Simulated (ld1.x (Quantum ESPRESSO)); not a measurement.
**Pseudopotential generation for bromine: TM, PBE**

Task: generate the file, and judge it by its errors in other configurations, its logarithmic derivatives, its ghosts and its cutoff.

Program: ld1.x (Quantum ESPRESSO) 7.5. Reference atom: PBE, scalar-relativistic, spherical and spin-unpolarised. All values are calculated.

### 1 Settings

The settings as typed:

```
element                 : bromine (Br, Z = 35)
type                    : norm-conserving Troullier–Martins (Kleinman–Bylander form)
frozen core             : [Ar] 3d10
valence charge          : 7
reference configuration : 4s2 4p5
partial waves           : 4p (bound): rc 1.15 bohr; 4d channel at 0.3 Ry: rc 1.10 bohr; 4s (bound): rc 1.45 bohr
local potential         : the s channel
core correction         : a·sin(br)/r model core, default radius (core density twice the valence density)
```

An earlier all-electron run gives the scale for the radii.

All-electron outer shells of the reference configuration (PBE, scalar-relativistic, ld1.x):

```
shell  level (eV)  outermost node (bohr)  outermost maximum (bohr)
   3p     -173.49                   0.21                      0.48
   3d      -66.72                      –                      0.43
   4s      -20.13                   0.67                      1.41
   4p       -7.86                   0.70                      1.66
```

### 2 The generation run

File Br.in:

```
 &input
   title='Br', zed=35., rel=1, dft='PBE', iswitch=3,
   config='[Ar] 3d10 4s2 4p5 4d-2',
   nld=3, rlderiv=1.60, eminld=-3.0, emaxld=5.0, deld=0.02
 /
 &inputp
   pseudotype=2, tm=.true., lloc=0,
   nlcc=.true.,
   file_pseudopw='Br.UPF', file_wfcaegen='ae.wfc', file_wfcncgen='nc.wfc', file_beta='beta', file_chi='chi'
 /
3
4P  2  1   5.00   0.00  1.15  1.15  0.0
4D  3  2  -2.00   0.30  1.10  1.10  0.0
4S  1  0   2.00   0.00  1.45  1.45  0.0
 &test
   configts(1)='4s2 4p5'
 /
```

Launch:

```console
$ ld1.x < Br.in > Br.out
```

What the program wrote to Br.out (without the banner and most projector matrices):

```text
     Program LD1 v.7.5
     --------------------------- All-electron run ----------------------------

     Br
     scalar relativistic calculation

     atomic number is 35.00
     dft =PBE   lsd =0 sic =0 latt =0  beta=0.20 tr2=1.0E-14
     Exchange-correlation= PBE
                           (   1   4   3   4   0   0   0)
     mesh =1213 r(mesh) =  98.95369 a.u. xmin = -7.00 dx = 0.01250
     1 Ry =  13.60569312 eV, c = 137.03599908

     n l     nl                  e(Ry)          e(Ha)          e(eV)
     1 0     1S 1( 2.00)      -978.8645      -489.4322    -13318.1300
     2 0     2S 1( 2.00)      -127.3806       -63.6903     -1733.1013
     2 1     2P 1( 6.00)      -112.3470       -56.1735     -1528.5587
     3 0     3S 1( 2.00)       -17.4982        -8.7491      -238.0753
     3 1     3P 1( 6.00)       -12.7514        -6.3757      -173.4923
     3 2     3D 1(10.00)        -4.9037        -2.4519       -66.7184
     4 0     4S 1( 2.00)        -1.4798        -0.7399       -20.1342
     4 1     4P 1( 5.00)        -0.5777        -0.2888        -7.8596

     final scf error:  9.2E-15 reached in  38 iterations

     Etot =   -5212.829535 Ry,   -2606.414768 Ha,  -70924.158959 eV

     Ekin =    5325.613312 Ry,    2662.806656 Ha,   72458.660419 eV
     Encl =  -12569.667307 Ry,   -6284.833654 Ha, -171019.036043 eV
     Eh   =    2215.406330 Ry,    1107.703165 Ha,   30142.138670 eV
     Exc  =    -184.181870 Ry,     -92.090935 Ha,   -2505.922004 eV

     normalization and overlap integrals

     s(1S/1S) =  1.000000  <r> =   0.0427  <r2> =    0.0025  r(max) =   0.0279
     s(2S/2S) =  1.000000  <r> =   0.1895  <r2> =    0.0424  r(max) =   0.1584
     s(2P/2P) =  1.000000  <r> =   0.1654  <r2> =    0.0335  r(max) =   0.1280
     s(3S/3S) =  1.000000  <r> =   0.5514  <r2> =    0.3498  r(max) =   0.4817
     s(3P/3P) =  1.000000  <r> =   0.5641  <r2> =    0.3728  r(max) =   0.4817
     s(3D/3D) =  1.000000  <r> =   0.5904  <r2> =    0.4326  r(max) =   0.4305
     s(4S/4S) =  1.000000  <r> =   1.6749  <r2> =    3.2214  r(max) =   1.4115
     s(4P/4P) =  1.000000  <r> =   2.1055  <r2> =    5.2358  r(max) =   1.6606

     ------------------------ End of All-electron run ------------------------

     --------------------- Generating NC pseudopotential ---------------------

      Generating local pot.: lloc=0, matching radius rcloc =   1.4500

      Computing core charge for nlcc:

       r > 1.06 : true rho core
       r < 1.06 : rho core = a sin(br)/r    a=   9.50  b=   2.55

      Integrated core pseudo-charge :   5.12

      Wfc   4P  rcut= 1.156  Using Troullier-Martins method

      Wfc   4D  rcut= 1.099  Using Troullier-Martins method

     ------------------- End of pseudopotential generation -------------------

     [... the all-electron block is printed once more ...]


     Computing logarithmic derivative in   1.60950
     Computing logarithmic derivative in   1.60950
     Computing the partial wave expansion
       no projector for channel:   0
     R is outside the sphere for l=    1 j= 0.00
     R is outside the sphere for l=    2 j= 0.00

     ---------------------- Testing the pseudopotential ----------------------

     Br
     scalar relativistic calculation

     atomic number is 35.00   valence charge is  7.00
     dft =PBE   lsd =0 sic =0 latt =0  beta=0.20 tr2=1.0E-14
     mesh =1213 r(mesh) =  98.95369 xmin = -7.00 dx = 0.01250

     n l     nl             e AE (Ry)        e PS (Ry)    De AE-PS (Ry)
     1 0     4S   1( 2.00)       -1.47984       -1.47985        0.00001
     2 1     4P   1( 5.00)       -0.57767       -0.57764       -0.00003

     eps = 6.2E-15  iter = 15

     Etot =   -5212.829535 Ry,   -2606.414768 Ha,  -70924.158959 eV
     Etotps =   -34.764990 Ry,     -17.382495 Ha,    -473.001786 eV

     Ekin =       9.451319 Ry,       4.725659 Ha,     128.591742 eV
     Encl =     -51.407579 Ry,     -25.703789 Ha,    -699.435738 eV
     Ehrt =      22.390043 Ry,      11.195021 Ha,     304.632052 eV
     Ecxc =     -13.728288 Ry,      -6.864144 Ha,    -186.782875 eV
     (Ecc =      -7.755549 Ry,      -3.877775 Ha,    -105.519622 eV)
     Epseu=      -1.470485 Ry,      -0.735242 Ha,     -20.006967 eV

     ---------------------- End of pseudopotential test ----------------------
```

Wall time 1.5 s (1 thread of Neoverse-V1, shared host). (Generation and the later configuration tests together.)

Partial waves on a coarse radial grid (AE all-electron, PS pseudo):

```tsv
r (bohr)	4p AE	4p PS	4s AE	4s PS
0.072	0.1878	0.0128	0.1070	0.0197
0.145	0.1488	0.0484	0.2537	0.0407
0.217	-0.0466	0.0968	0.0276	0.0633
0.290	-0.2262	0.1473	-0.2428	0.0893
0.362	-0.3213	0.1878	-0.3982	0.1190
0.435	-0.3335	0.2142	-0.4227	0.1547
0.507	-0.2831	0.2272	-0.3469	0.1964
0.580	-0.1925	0.2331	-0.2087	0.2464
0.652	-0.0827	0.2391	-0.0446	0.3039
0.725	0.0355	0.2523	0.1270	0.3704
0.798	0.1517	0.2780	0.2890	0.4439
0.870	0.2590	0.3193	0.4314	0.5207
0.942	0.3561	0.3767	0.5528	0.5981
1.015	0.4425	0.4462	0.6534	0.6727
1.088	0.5167	0.5168	0.7323	0.7388
1.160	0.5781	0.5781	0.7904	0.7920
1.232	0.6285	0.6285	0.8312	0.8313
1.305	0.6693	0.6693	0.8568	0.8568
1.378	0.7005	0.7005	0.8691	0.8691
1.450	0.7228	0.7228	0.8699	0.8699
1.522	0.7377	0.7377	0.8617	0.8617
1.595	0.7461	0.7461	0.8456	0.8456
1.668	0.7488	0.7488	0.8236	0.8236
1.740	0.7466	0.7466	0.7973	0.7973
1.812	0.7403	0.7403	0.7676	0.7676
1.885	0.7304	0.7304	0.7351	0.7351
```

### 3 Transferability test

File Br.test.in:

```
 &input
   title='Br', zed=35., rel=1, dft='PBE', iswitch=2,
   config='[Ar] 3d10 4s2 4p5 4d-2'
 /
 &test
   file_pseudo='Br.UPF', nconf=8,
   configts(1)='4s2 4p5',
   configts(2)='4s2 4p4',
   configts(3)='4s2 4p3',
   configts(4)='4s2 4p2',
   configts(5)='4s1 4p5',
   configts(6)='4s2 4p5.3',
   configts(7)='4s2 4p1',
   configts(8)='4s1 4p6'
 /
```

Launch:

```console
$ ld1.x < Br.test.in > Br.test.out
```

Br.test.out, the pseudopotential blocks:

```text
     ---------------------- Testing the pseudopotential ----------------------

     Br
     scalar relativistic calculation

     atomic number is 35.00   valence charge is  7.00
     dft =PBE   lsd =0 sic =0 latt =0  beta=0.20 tr2=1.0E-14
     mesh =1213 r(mesh) =  98.95369 xmin = -7.00 dx = 0.01250

     n l     nl             e AE (Ry)        e PS (Ry)    De AE-PS (Ry)
     1 0     4S   1( 2.00)       -1.47984       -1.47985        0.00001
     2 1     4P   1( 5.00)       -0.57767       -0.57764       -0.00003

     eps = 6.5E-15  iter = 15

     Etot =   -5212.829535 Ry,   -2606.414768 Ha,  -70924.158959 eV
     Etotps =   -34.764990 Ry,     -17.382495 Ha,    -473.001786 eV

     Ekin =       9.451319 Ry,       4.725659 Ha,     128.591742 eV
     Encl =     -51.407579 Ry,     -25.703789 Ha,    -699.435738 eV
     Ehrt =      22.390043 Ry,      11.195021 Ha,     304.632052 eV
     Ecxc =     -13.728288 Ry,      -6.864144 Ha,    -186.782875 eV
     (Ecc =      -7.755549 Ry,      -3.877775 Ha,    -105.519622 eV)
     Epseu=      -1.470485 Ry,      -0.735242 Ha,     -20.006967 eV

     ---------------------- End of pseudopotential test ----------------------

     ---------------------- Testing the pseudopotential ----------------------

     Br
     [...]
     n l     nl             e AE (Ry)        e PS (Ry)    De AE-PS (Ry)
     1 0     4S   1( 2.00)       -2.23398       -2.23562        0.00164
     2 1     4P   1( 4.00)       -1.28406       -1.28497        0.00091

     eps = 6.8E-15  iter = 13

     Etot =   -5211.906836 Ry,   -2605.953418 Ha,  -70911.604995 eV
     Etotps =   -33.841757 Ry,     -16.920879 Ha,    -460.440564 eV
     dEtot_ae =       0.922699 Ry
     dEtot_ps =       0.923233 Ry,   Delta E=      -0.000533 Ry

     [...]
     ---------------------- End of pseudopotential test ----------------------

     ---------------------- Testing the pseudopotential ----------------------

     Br
     [...]
     n l     nl             e AE (Ry)        e PS (Ry)    De AE-PS (Ry)
     1 0     4S   1( 2.00)       -3.07502       -3.07941        0.00439
     2 1     4P   1( 3.00)       -2.07453       -2.07701        0.00248

     eps = 3.4E-16  iter =  9

     Etot =   -5210.233974 Ry,   -2605.116987 Ha,  -70888.844544 eV
     Etotps =   -32.166960 Ry,     -16.083480 Ha,    -437.653788 eV
     dEtot_ae =       2.595562 Ry
     dEtot_ps =       2.598030 Ry,   Delta E=      -0.002468 Ry

     [...]
     ---------------------- End of pseudopotential test ----------------------

     ---------------------- Testing the pseudopotential ----------------------

     Br
     [...]
     n l     nl             e AE (Ry)        e PS (Ry)    De AE-PS (Ry)
     1 0     4S   1( 2.00)       -3.98388       -3.99192        0.00803  !
     2 1     4P   1( 2.00)       -2.93163       -2.93586        0.00423

     eps = 8.7E-16  iter =  7

     Etot =   -5207.736308 Ry,   -2603.868154 Ha,  -70854.862071 eV
     Etotps =   -29.665511 Ry,     -14.832755 Ha,    -403.619834 eV
     dEtot_ae =       5.093227 Ry
     dEtot_ps =       5.099479 Ry,   Delta E=      -0.006252 Ry

     [...]
     ---------------------- End of pseudopotential test ----------------------

     ---------------------- Testing the pseudopotential ----------------------

     Br
     [...]
     n l     nl             e AE (Ry)        e PS (Ry)    De AE-PS (Ry)
     1 0     4S   1( 1.00)       -2.29409       -2.29757        0.00349
     2 1     4P   1( 5.00)       -1.33246       -1.33439        0.00193

     eps = 9.7E-15  iter = 11

     Etot =   -5210.951055 Ry,   -2605.475528 Ha,  -70898.600937 eV
     Etotps =   -32.884795 Ry,     -16.442398 Ha,    -447.420434 eV
     dEtot_ae =       1.878480 Ry
     dEtot_ps =       1.880195 Ry,   Delta E=      -0.001715 Ry

     [...]
     ---------------------- End of pseudopotential test ----------------------

     ---------------------- Testing the pseudopotential ----------------------

     Br
     [...]
     n l     nl             e AE (Ry)        e PS (Ry)    De AE-PS (Ry)
     1 0     4S   1( 2.00)       -1.27532       -1.27507       -0.00024
     2 1     4P   1( 5.30)       -0.38640       -0.38624       -0.00016

     eps = 9.6E-15  iter =  8

     Etot =   -5212.973845 Ry,   -2606.486922 Ha,  -70926.122387 eV
     Etotps =   -34.909297 Ry,     -17.454648 Ha,    -474.965179 eV
     dEtot_ae =      -0.144309 Ry
     dEtot_ps =      -0.144307 Ry,   Delta E=      -0.000003 Ry

     [...]
     ---------------------- End of pseudopotential test ----------------------

     ---------------------- Testing the pseudopotential ----------------------

     Br
     [...]
     n l     nl             e AE (Ry)        e PS (Ry)    De AE-PS (Ry)
     1 0     4S   1( 2.00)       -4.94764       -4.95987        0.01224  !
     2 1     4P   1( 1.00)       -3.84312       -3.84859        0.00547  !

     eps = 1.3E-15  iter =  7

     Etot =   -5204.353576 Ry,   -2602.176788 Ha,  -70808.837653 eV
     Etotps =   -26.277299 Ry,     -13.138649 Ha,    -357.520865 eV
     dEtot_ae =       8.475960 Ry
     dEtot_ps =       8.487691 Ry,   Delta E=      -0.011731 Ry

     [...]
     ---------------------- End of pseudopotential test ----------------------

     ---------------------- Testing the pseudopotential ----------------------

     Br
     [...]
     n l     nl             e AE (Ry)        e PS (Ry)    De AE-PS (Ry)
     1 0     4S   1( 1.00)       -1.53798       -1.53918        0.00120
     2 1     4P   1( 6.00)       -0.62168       -0.62222        0.00054

     eps = 6.2E-15  iter = 19

     Etot =   -5211.920279 Ry,   -2605.960139 Ha,  -70911.787892 eV
     Etotps =   -33.855334 Ry,     -16.927667 Ha,    -460.625289 eV
     dEtot_ae =       0.909257 Ry
     dEtot_ps =       0.909656 Ry,   Delta E=      -0.000399 Ry

     [...]
     ---------------------- End of pseudopotential test ----------------------
```

The tests as a table, with energies relative to 4s2 4p5.

```csv
valence configuration,charge,ΔE all-electron (eV),error AE − PS (meV)
4s2 4p4,+1,12.554,-7.3
4s2 4p3,+2,35.314,-34
4s2 4p2,+3,69.297,-85
4s1 4p5,+1,25.558,-23
4s2 4p5.3,-0.3,-1.963,0.0
4s2 4p1,+4,115.321,-160
4s1 4p6,0,12.371,-5.4
```

### 4 Does it scatter like the atom?

Taken from the files of the generation run. The phase is arctan(r·u′/u) with u = r·R, unwrapped, with energies in Ry. A pole is an energy at which the radial function vanishes at the test radius. The pseudo phase is shifted by a multiple of π to meet the all-electron one at the reference energy. Levels narrower than the energy grid can be missing from the poles. The last column is the largest difference on the grid between −1 and +1 Ry.

| channel | radius (bohr) | reference (Ry) | poles AE | poles PS | window around the reference with phases within 0.05 rad (Ry) | largest difference near zero (rad) |
| --- | --- | --- | --- | --- | --- | --- |
| s | 1.61 | -1.48 | 3.50 | 3.20 | the whole range | 0.006 |
| p | 1.61 | -0.58 | none | none | above -3.0 | 0.010 |
| d | 1.61 | 0.30 | none | -2.03 | -1.5 to 1.9 | 0.012 |

Phases (rad) along the scan:

```tsv
E (Ry)	d AE	d PS	p AE	p PS
-3.00	1.288	4.329	1.068	1.120
-2.52	1.262	4.229	0.996	1.020
-2.04	1.234	1.593	0.894	0.908
-1.56	1.203	1.258	0.744	0.751
-1.08	1.166	1.185	0.514	0.516
-0.60	1.120	1.127	0.168	0.168
-0.12	1.062	1.063	-0.268	-0.265
0.36	0.984	0.984	-0.662	-0.655
0.84	0.875	0.878	-0.938	-0.928
1.32	0.716	0.730	-1.117	-1.107
1.80	0.476	0.517	-1.237	-1.226
2.28	0.127	0.215	-1.322	-1.311
2.76	-0.293	-0.159	-1.384	-1.373
3.24	-0.664	-0.521	-1.432	-1.421
3.72	-0.926	-0.801	-1.470	-1.459
4.20	-1.100	-0.996	-1.502	-1.491
4.68	-1.218	-1.130	-1.529	-1.518
```

### 5 Plane-wave convergence, by spherical Bessel functions

This step uses the generator's waves and projectors in a separate script. Basis: spherical Bessel functions vanishing at 20 bohr, q² up to the cutoff; potential fixed at the reference.

All-electron valence levels (Ry): 4p -0.5777, 4s -1.4798. The lowest levels of each channel (Ry) by cutoff; the last column sums, over occupied levels, occupation times the distance from the level at 400 Ry. A positive value at high cutoff is not a bound level.

```tsv
cutoff (Ry)	p #1	p #2	d #1	s #1	f #1	Σ f·Δε (mRy)
8	-0.5444	0.0321	0.0704	-1.2723	0.1178	581.3
21	-0.5775	0.0313	0.0703	-1.4676	0.1178	25.3
50	-0.6131	0.0305	0.0703	-1.4785	0.1178	180.1
90	-3.0939	-0.5746	0.0703	-1.4797	0.1178	15.8
100	-3.3662	-0.5767	0.0703	-1.4798	0.1178	4.7
180	-3.4327	-0.5771	0.0703	-1.4799	0.1178	2.7
260	-3.4775	-0.5775	0.0700	-1.4799	0.1178	0.9
350	-3.5027	-0.5776	-1.5768	-1.4799	0.1178	0.1
400	-3.5035	-0.5776	-1.9505	-1.4799	0.1178	0.0
```

The sum stays within 10 mRy from 100 Ry and within 1 mRy from 260 Ry. The sum leaves out empty levels, which can need more. Ghost test: ghost states, bound below the all-electron valence or empty levels of the same l: p at -47.7 eV, d at -26.5 eV.

### 6 Summary of results

| quantity | value |
| --- | --- |
| cutoffs for 10 and 1 mRy, occupied levels | 100 Ry and 260 Ry |
| bound ghosts | p at -47.67 eV, d at -26.54 eV |
| largest test error (AE − PS) | -160 meV, for 4s2 4p1 |
| largest phase difference near zero energy, channels read | 0.012 rad |

**Reading.** A bound ghost (p, d) makes it unfit for use: electrons can fall into a state that the atom doesn't have. By total energies transferability is fair for so large an energy: the largest error is 160 meV on 115.3 eV, for 4s2 4p1. That test lies far up in energy; among those under 40 eV, nearer to bonding, the largest error is 34 meV. By its cutoff, 100 Ry for the looser tolerance, it is hard. The tighter tolerance needs 260 Ry, and converged work needs a cutoff nearer that. The slowest occupied level is 4p: taken alone it needs 100 Ry to come within 1 mRy, against 55 Ry for 4s. Near zero energy the phases of the channels with partial waves agree within 0.012 rad. The pseudo curves have a pole with no partner nearby in the atom's: d at -2.03 Ry. All of this concerns the isolated atom, not yet a solid.
